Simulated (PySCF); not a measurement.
# C2H3BN2: the cost of one run

Programs: PySCF 2.14.0, with density-fitted response routines of our own. Each step states its level of theory. These are calculated values for one molecule in the gas phase, unless marked as measured. Atoms are numbered from 0 throughout.

## 1. Starting geometry

8 atoms, charge 0, multiplicity 1; geometry from: GFN2-xTB. The atoms were then displaced at random by about 0.01 Å, so the start is not that level's minimum.

Bonds of the start (Å): C0–N1 1.16, N1–B2 1.46, B2–C3 1.53, C3–N4 1.16, C0–H5 1.04, B2–H6 1.20, B2–H7 1.17.

## 2. Geometry optimisation at PBE0-D3(BJ)/def2-SVP

The job: settings as JSON, then the geometry in Å.

```
{"job": {"xc": "PBE0", "basis": "def2-SVP", "d3": "d3bj", "grid": 1, "shake": 0.01, "kind": "geom"}, "charge": 0, "multiplicity": 1}
C      1.883080     0.094230    -0.357490
N      0.796120    -0.189950    -0.051410
B     -0.584060    -0.516670     0.314660
C     -1.378000     0.725840    -0.101110
N     -2.058670     1.614690    -0.411730
H      2.834480     0.398410    -0.648200
H     -0.574260    -0.670310     1.503270
H     -0.863550    -1.475380    -0.300450
```

Run with:

```console
$ OMP_NUM_THREADS=1 python probes_run.py task.json out
```

One launch serves the whole session: the jobs run in the order shown.

Q: Estimate the wall time and peak memory of this first job on 1 thread of Arm Neoverse V1, shared host.

About 17 s, with a peak of 0.35 GiB.
